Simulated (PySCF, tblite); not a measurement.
# C3H11Ge2NO: geometry, infrared bands and NMR shifts

Wanted: the infrared bands and NMR shifts of C3H11Ge2NO (`C[C@@H]1C[O][Ge@H]1[NH][GeH3]`), by calculation.

The runs use tblite 0.8.0 and PySCF 2.14.0, with density-fitted response routines of our own; the level of theory stands in each step. All values are computed, except where a source is named. Atoms are numbered from 0 throughout.

## Step 1: The molecule as given

18 atoms, charge 0, multiplicity 1; geometry from: force field or distance geometry start.

Bonds of the start (Å): C0–C1 1.51, C1–C2 1.53, C2–O3 1.40, O3–Ge4 1.79, Ge4–N5 1.86, N5–Ge6 1.87, Ge4–C1 1.91, C0–H7 1.12, C0–H8 1.11, C0–H9 1.12, C1–H10 1.11, C2–H11 1.11, C2–H12 1.13, Ge4–H13 1.55, N5–H14 1.03, Ge6–H15 1.54, Ge6–H16 1.55, Ge6–H17 1.55.

## Step 2: Geometry optimisation with GFN2-xTB

Job settings and geometry (Å):

```
{"job": {"kind": "relax", "xc": "GFN2-xTB", "basis": "xTB"}, "charge": 0, "multiplicity": 1}
C     -1.429700     1.520800    -0.344000
C     -0.985000     0.074400    -0.271500
C     -1.959000    -0.860400     0.449900
O     -1.216100    -1.193800     1.589000
Ge     0.230100    -0.226500     1.177300
N      1.656300    -1.314300     0.672500
Ge     2.822000    -0.248700    -0.330300
H     -1.775300     1.900000     0.650900
H     -0.592200     2.154900    -0.692300
H     -2.278200     1.607700    -1.064500
H     -0.615100    -0.339700    -1.229200
H     -2.180700    -1.767300    -0.158200
H     -2.918000    -0.348400     0.751200
H      0.525700     0.952200     2.131800
H      1.276800    -2.029000     0.028100
H      2.064900     0.333700    -1.536600
H      4.011800    -1.110700    -0.817000
H      3.352700     0.901400     0.554700
```

Command:

```sh
$ OMP_NUM_THREADS=1 python probes_run.py task.json out
```

One launch serves the whole session: the jobs run in the order shown.

Log:

```text
step      E/eV     max force
  0    -621.64046    1.505
  1    -621.77515    0.630
  2    -621.85005    0.563
  3    -621.88940    0.563
  4    -621.92434    0.353
  5    -621.94426    0.332
  6    -621.96309    0.336
  7    -621.98678    0.548
  8    -622.01814    0.650
  9    -622.04725    0.495
 10    -622.06916    0.280
 11    -622.08358    0.282
 12    -622.09592    0.325
 13    -622.10772    0.269
 14    -622.11684    0.229
 15    -622.12322    0.206
 16    -622.12806    0.182
 17    -622.13292    0.218
 18    -622.13867    0.285
 19    -622.14559    0.320
 20    -622.15293    0.282
 21    -622.15913    0.178
 22    -622.16321    0.204
 23    -622.16651    0.209
 24    -622.16980    0.178
 25    -622.17460    0.135
 26    -622.17722    0.160
 27    -622.18221    0.228
 28    -622.18720    0.257
 29    -622.19295    0.203
 30    -622.19715    0.138
 31    -622.20022    0.142
 32    -622.20348    0.148
 33    -622.20763    0.161
 34    -622.21176    0.196
 35    -622.21478    0.141
 36    -622.21655    0.091
 37    -622.21770    0.071
 38    -622.21866    0.073
 39    -622.21954    0.066
 40    -622.22038    0.064
 41    -622.22119    0.064
 42    -622.22187    0.054
 43    -622.22237    0.049
 44    -622.22278    0.046
 45    -622.22331    0.056
 46    -622.22396    0.064
 47    -622.22477    0.068
 48    -622.22553    0.076
 49    -622.22618    0.061
 50    -622.22680    0.070
 51    -622.22744    0.076
 52    -622.22806    0.055
 53    -622.22862    0.061
 54    -622.22918    0.066
 55    -622.22980    0.070
 56    -622.23053    0.079
 57    -622.23137    0.073
 58    -622.23227    0.070
 59    -622.23308    0.056
 60    -622.23367    0.051
 61    -622.23417    0.060
 62    -622.23480    0.066
 63    -622.23580    0.102
 64    -622.23719    0.122
 65    -622.23860    0.104
 66    -622.23974    0.071
 67    -622.24074    0.066
 68    -622.24185    0.095
 69    -622.24313    0.111
 70    -622.24430    0.078
 71    -622.24526    0.066
 72    -622.24625    0.071
 73    -622.24750    0.114
 74    -622.24882    0.122
 75    -622.24979    0.111
 76    -622.25076    0.075
 77    -622.25153    0.077
 78    -622.25263    0.108
 79    -622.25407    0.120
 80    -622.25514    0.078
 81    -622.25557    0.033
 82    -622.25568    0.030
 83    -622.25576    0.026
 84    -622.25588    0.029
 85    -622.25608    0.031
 86    -622.25622    0.032
 87    -622.25633    0.024
 88    -622.25639    0.017
 89    -622.25645    0.015
 90    -622.25649    0.016
 91    -622.25653    0.019
 92    -622.25658    0.016
 93    -622.25663    0.017
 94    -622.25668    0.017
 95    -622.25673    0.017
 96    -622.25680    0.024
 97    -622.25691    0.025
 98    -622.25703    0.021
 99    -622.25715    0.022
100    -622.25725    0.021
101    -622.25735    0.022
102    -622.25749    0.028
103    -622.25766    0.029
104    -622.25780    0.024
105    -622.25790    0.025
106    -622.25799    0.024
107    -622.25810    0.029
108    -622.25826    0.031
109    -622.25841    0.024
110    -622.25851    0.021
111    -622.25857    0.022
112    -622.25863    0.019
113    -622.25869    0.020
114    -622.25874    0.016
115    -622.25878    0.014
116    -622.25881    0.015
117    -622.25886    0.016
118    -622.25891    0.018
119    -622.25896    0.017
120    -622.25900    0.017
121    -622.25903    0.015
122    -622.25906    0.015
123    -622.25910    0.023
124    -622.25917    0.032
125    -622.25925    0.035
126    -622.25936    0.028
127    -622.25950    0.034
128    -622.25965    0.031
129    -622.25980    0.035
130    -622.25992    0.029
131    -622.25999    0.020
132    -622.26003    0.019
133    -622.26006    0.015
134    -622.26010    0.020
135    -622.26014    0.016
136    -622.26016    0.010
```

Step by step: (not every step is listed)

```tsv
step	energy from step 0 (eV)	largest force (eV/Å)
0	0.0000	1.5050
1	-0.1347	0.6298
2	-0.2096	0.5629
3	-0.2489	0.5627
4	-0.2839	0.3530
5	-0.3038	0.3319
6	-0.3226	0.3358
7	-0.3463	0.5476
8	-0.3777	0.6502
20	-0.5125	0.2822
32	-0.5630	0.1479
44	-0.5823	0.0465
56	-0.5901	0.0785
68	-0.6014	0.0954
80	-0.6147	0.0780
92	-0.6161	0.0158
104	-0.6173	0.0241
116	-0.6184	0.0150
128	-0.6192	0.0307
131	-0.6195	0.0202
132	-0.6196	0.0189
133	-0.6196	0.0152
134	-0.6196	0.0202
135	-0.6197	0.0162
136	-0.6197	0.0097
```

Close pairs (by a distance rule), those that changed most:

```tsv
bond	before (Å)	after (Å)	change (Å)
C1–Ge4	1.915	2.024	+0.109
Ge6–H17	1.545	1.491	-0.055
N5–Ge6	1.871	1.816	-0.055
Ge6–H16	1.548	1.496	-0.052
Ge4–N5	1.863	1.823	-0.041
C2–H12	1.128	1.093	-0.035
Ge6–H15	1.539	1.505	-0.033
C0–H7	1.119	1.089	-0.030
```

The end geometry stands in the next job.

## Step 3: Vibrational analysis with GFN2-xTB

Job settings and geometry (Å):

```
{"job": {"kind": "ir", "xc": "GFN2-xTB", "basis": "xTB"}, "charge": 0, "multiplicity": 1}
C     -1.891730     1.645269    -0.320006
C     -1.321553     0.243675    -0.359863
C     -2.052692    -0.795360     0.498118
O     -1.013935    -1.382937     1.282574
Ge     0.276042    -0.206707     0.797510
N      1.781768    -1.131585     0.351032
Ge     3.337182    -0.399416    -0.234931
H     -1.974709     1.992694     0.708947
H     -1.250437     2.334904    -0.866330
H     -2.884250     1.663892    -0.769864
H     -1.212579    -0.105123    -1.388582
H     -2.548470    -1.576791    -0.081195
H     -2.789253    -0.328095     1.156523
H      0.692222     0.732934     1.927843
H      1.587039    -2.056038    -0.008489
H      3.273805     0.007132    -1.683085
H      4.397476    -1.438460    -0.054071
H      3.585315     0.806329     0.605555
```

Log:

```text
mode    cm-1     km/mol
  1      32.3      0.08
  2      55.6      0.39
  3      74.4      0.36
  4      99.0      5.17
  5     115.0      0.46
  6     150.7      5.71
  7     212.6      0.83
  8     222.5      8.47
  9     375.6     63.38
 10     380.9     12.76
 11     427.4     86.97
 12     475.5     23.52
 13     518.5     81.90
 14     542.5     41.47
 15     554.2    115.85
 16     605.7    157.45
 17     654.8    251.54
 18     666.7     81.52
 19     707.9    436.86
 20     782.1     86.36
 21     819.8    141.28
 22     841.6    126.59
 23     919.6      5.58
 24     927.5      8.12
 25     976.0     10.81
 26    1012.6     68.46
 27    1079.8    146.19
 28    1115.4      7.48
 29    1118.3      4.61
 30    1147.9      7.36
 31    1194.0      3.29
 32    1271.5      4.34
 33    1307.5      1.33
 34    1405.6      2.50
 35    1486.4      1.25
 36    1493.5      4.14
 37    1502.4      3.84
 38    1781.2    434.88
 39    1936.0    248.26
 40    2025.3    404.22
 41    2087.7    423.76
 42    2927.1     14.39
 43    2938.9     78.07
 44    2955.4     70.01
 45    3002.0     48.93
 46    3011.0     34.98
 47    3018.0     21.52
 48    3399.1      1.78
```

The strongest bands and the atoms that carry them (share of the mass-weighted mode):

```tsv
cm⁻¹	km/mol	atoms
606	157.4	N5 21 %, H17 20 %, H16 18 %, H13 16 %
655	251.5	H13 57 %, N5 12 %
708	436.9	N5 51 %, H17 11 %
1080	146.2	H14 85 %, N5 10 %
1781	434.9	H13 98 %
1936	248.3	H15 84 %
2025	404.2	H16 68 %, H17 16 %, H15 14 %
2088	423.8	H17 77 %, H16 21 %
```

## Step 4: NMR shieldings: PBE0/pcSseg-1

Same as in step 3 but for these lines:

```diff
@@ -1,2 +1,2 @@
-{"job": {"kind": "ir", "xc": "GFN2-xTB", "basis": "xTB"}, "charge": 0, "multiplicity": 1}
+{"job": {"kind": "nmr", "xc": "PBE0", "basis": "pcSseg-1"}, "charge": 0, "multiplicity": 1}
 C     -1.891730     1.645269    -0.320006
```

With the program's defaults for keys left out, this is: GIAO PBE0/pcSseg-1 NMR shielding, non-relativistic, gas phase.

Log:

```text
coarse grid: 67864 points
cycle   1  E = -4403.4208289191  dE = -5.760e-01  |g| = 1.457e+00  |ddm| = 4.019e+00
cycle   2  E = -4403.0154712180  dE =  4.054e-01  |g| = 2.006e+00  |ddm| = 2.297e+00
cycle   3  E = -4403.6102449878  dE = -5.948e-01  |g| = 4.092e-01  |ddm| = 1.833e+00
cycle   4  E = -4403.6389749439  dE = -2.873e-02  |g| = 1.067e-01  |ddm| = 3.317e-01
cycle   5  E = -4403.6404043516  dE = -1.429e-03  |g| = 3.215e-02  |ddm| = 9.134e-02
cycle   6  E = -4403.6406233209  dE = -2.190e-04  |g| = 9.741e-03  |ddm| = 3.115e-02
cycle   7  E = -4403.6406393245  dE = -1.600e-05  |g| = 2.878e-03  |ddm| = 9.431e-03
cycle   8  E = -4403.6406412903  dE = -1.966e-06  |g| = 8.612e-04  |ddm| = 3.466e-03
final grid: 140992 points
cycle   9  E = -4403.6406378333  dE =  1.734e-07  |g| = 1.350e-03  |ddm| = 2.556e-03
cycle  10  E = -4403.6406370956  dE =  7.377e-07  |g| = 2.253e-03  |ddm| = 3.046e-03
cycle  11  E = -4403.6406382410  dE = -1.145e-06  |g| = 1.735e-04  |ddm| = 1.925e-03
cycle  12  E = -4403.6406382469  dE = -5.994e-09  |g| = 1.547e-05  |ddm| = 1.411e-04
cycle  13  E = -4403.6406382470  dE = -5.821e-11  |g| = 7.744e-06  |ddm| = 2.097e-05
converged SCF energy = -4403.6406382470

GIAO shielding tensors (ppm)
atom      isotropic    diamagn.    paramagn.     s11        s22        s33       span
  0 C      169.295     245.193     -75.899    156.266    166.720    184.898     28.632
  1 C      133.121     253.019    -119.898     80.255    148.715    170.392     90.137
  2 C      110.205     246.524    -136.319     82.748     96.846    151.020     68.272
  3 O      238.082     404.534    -166.452    148.017    230.076    336.153    188.136
  4 Ge    1228.866    2757.448   -1528.582   1167.793   1228.734   1290.070    122.277
  5 N      240.459     332.349     -91.890    208.322    226.850    286.204     77.882
  6 Ge    1485.819    2754.959   -1269.140   1354.521   1446.405   1656.531    302.011
  7 H       30.136      30.268      -0.132     25.947     29.544     34.916      8.968
  8 H       30.437      29.834       0.603     25.674     28.546     37.091     11.417
  9 H       30.305      28.086       2.219     25.605     27.472     37.836     12.231
 10 H       28.450      33.888      -5.438     25.921     28.200     31.230      5.309
 11 H       27.185      30.196      -3.012     23.237     25.673     32.644      9.407
 12 H       27.610      30.799      -3.188     23.809     26.934     32.088      8.279
 13 H       25.563      30.075      -4.512     18.542     22.099     36.047     17.505
 14 H       31.391      34.748      -3.357     21.082     30.097     42.995     21.912
 15 H       27.035      28.941      -1.906     19.459     22.900     38.745     19.286
 16 H       27.186      27.572      -0.385     20.006     22.238     39.315     19.309
 17 H       27.435      28.923      -1.488     20.472     23.842     37.992     17.519
```

Wall time 1.9 min (1 thread of Arm Neoverse N1, shared host); peak memory 1.1 GiB.

Shifts follow as δ = σ(reference) − σ, with reference shieldings (ppm) from runs at the same level and on the same kind of geometry: 1H TMS 31.72, 13C TMS 186.9, 15N NH3 267.7, 17O H2O 336.1, 73Ge GeMe4 1331. The references are single molecules in the gas phase, so shifts against H2O, NH3, PH3, H3PO4 or CFCl3 are not on the usual liquid scales and can be off by tens of ppm. Atoms listed in one row are averaged.

```tsv
atoms	environment	σ (ppm)	δ (ppm)
C2	sp3 CH2 bonded to O	110.2	76.7
C1	sp3 CH bonded to Ge	133.1	53.8
C0	methyl carbon	169.3	17.6
H13	hydrogen on a germanium bonded to C, N, O, in a 4-membered ring	25.56	6.15
H11	hydrogen on an sp3 CH2 bonded to O	27.18	4.53
H15, H16, H17	hydrogen on a germanium bonded to N	27.22	4.50
H12	hydrogen on an sp3 CH2 bonded to O	27.61	4.11
H10	hydrogen on an sp3 CH bonded to Ge	28.45	3.27
H7, H8, H9	hydrogen on a methyl carbon	30.29	1.42
H14	hydrogen on a nitrogen bonded to 2 Ge	31.39	0.33
O3	oxygen bonded to C, Ge, in a 4-membered ring	238.1	98.0
Ge4	germanium bonded to C, N, O, H, in a 4-membered ring	1229	102
Ge6	germanium bonded to N, 3 H	1486	-155
N5	nitrogen bonded to 2 Ge, H	240.5	27.3
```

Charges from the same density, by scheme (e):

```tsv
atoms	Mulliken	IAO	Hirshfeld	ESP fit
C0	-0.18	-0.41	-0.12	-0.53
C1	-0.64	-0.36	-0.10	0.03
C2	0.19	-0.05	-0.02	0.03
O3	-0.69	-0.64	-0.28	-0.51
Ge4	1.00	1.03	0.47	0.64
N5	-0.93	-0.86	-0.33	-0.72
Ge6	0.44	0.63	0.35	0.39
```

Mayer bond orders: C0–C1 1.01, C1–C2 0.93, C2–O3 0.92, O3–Ge4 0.85, Ge4–N5 0.91, N5–Ge6 0.87, Ge4–C1 0.88.

Ring of atoms C1, C2, O3, Ge4: NICS(0) -2.9, NICS(1) -0.4, NICS(1)zz 3.0 ppm (means of both faces).

The fields below are evaluated on a grid from the run's orbitals.

Frontier orbitals at PBE0/pcSseg-1, with the share of their density that lies nearest to each atom:

```tsv
orbital	energy (eV)	lies on
HOMO	-6.98	N5 31 %; C1 19 %; O3 14 %
LUMO	-0.11	Ge4 28 %; H13 15 %; N5 10 %
```

ELF in a plane through or near 7 of the atoms.

Ten even steps from ' ' (0.00) to '@' (1.00):
```
                                                        
                                                        
                                                        
                              ..####::                  
                              %%@@@@##                  
                              %%@@@@%%::--..            
            ::----..          ::%%@@**%%@@%%            
          ..::::--::      ......++==::@@@@@@..          
      ::====..**==::......++****##@@**%%@@%%            
      %%@@%%..##**--++==--++%%**--**==::==..            
    ::@@@@@@**....%%%%##--::++##==%%--                  
    ::@@@@@@@@::==##**##--::::::%%%%==..                
      ##@@@@++  ::%%@@**....::..==--++::                
      ..####    ::@@@@**  ::++--++##%%--                
                  **##--  --**==..##%%--                
                  ....    ::==::  ..++::                
                                                        
                                                        
                                                        
                                                        
```
The map spans 14.4 Å across and 9.6 Å up, centred on the molecule. Atoms in the plane (x, y in Å): C0 (2.2, 1.3), C1 (1.3, 0.1), Ge6 (-3.4, 0.4), H8 (1.7, 2.2), H9 (3.2, 1.2), H14 (-2.0, -1.6), H16 (-4.6, -0.4).

On the surface of density 0.002 e/bohr³ the electrostatic potential runs from -1.88 V near O3 to 1.53 V near Ge4.

## Step 5: Results

```
                                                              quantity                                         value
                             strongest single infrared mode (GFN2-xTB)                          708 cm⁻¹, 437 km/mol
                                          zero-point energy (GFN2-xTB)                                 80.6 kcal/mol
                                13C shifts against TMS (PBE0/pcSseg-1)                          76.7, 53.8, 17.6 ppm
1H shifts against TMS (PBE0/pcSseg-1, means over atoms taken as alike)  6.15, 4.53, 4.50, 4.11, 3.27, 1.42, 0.33 ppm
                                17O shifts against H2O (PBE0/pcSseg-1)                                      98.0 ppm
                             73Ge shifts against GeMe4 (PBE0/pcSseg-1)                                 102, -155 ppm
                                15N shifts against NH3 (PBE0/pcSseg-1)                                      27.3 ppm
                                 surface potential, least and greatest                            -1.88 V and 1.53 V
```

In words: Over 136 steps the energy fell by 0.620 eV; of the close pairs, C1–Ge4 changed most, 1.915 to 2.024 Å. All 48 modes are real, so the xTB geometry is a minimum. The strongest single mode, at 708 cm⁻¹, moves mainly N5. Unscaled tight-binding wavenumbers are off by several per cent, some by more. Its intensities can rank the bands wrongly. The most deshielded carbon is C2 (sp3 CH2 bonded to O), at 76.7 ppm: pulled downfield by the heteroatom. At PBE0/pcSseg-1: The largest span, 302 ppm, is at Ge6, where the paramagnetic term is -1269 ppm. Spin-orbit coupling is left out, which matters for shieldings and couplings at and beside the heavy atoms.
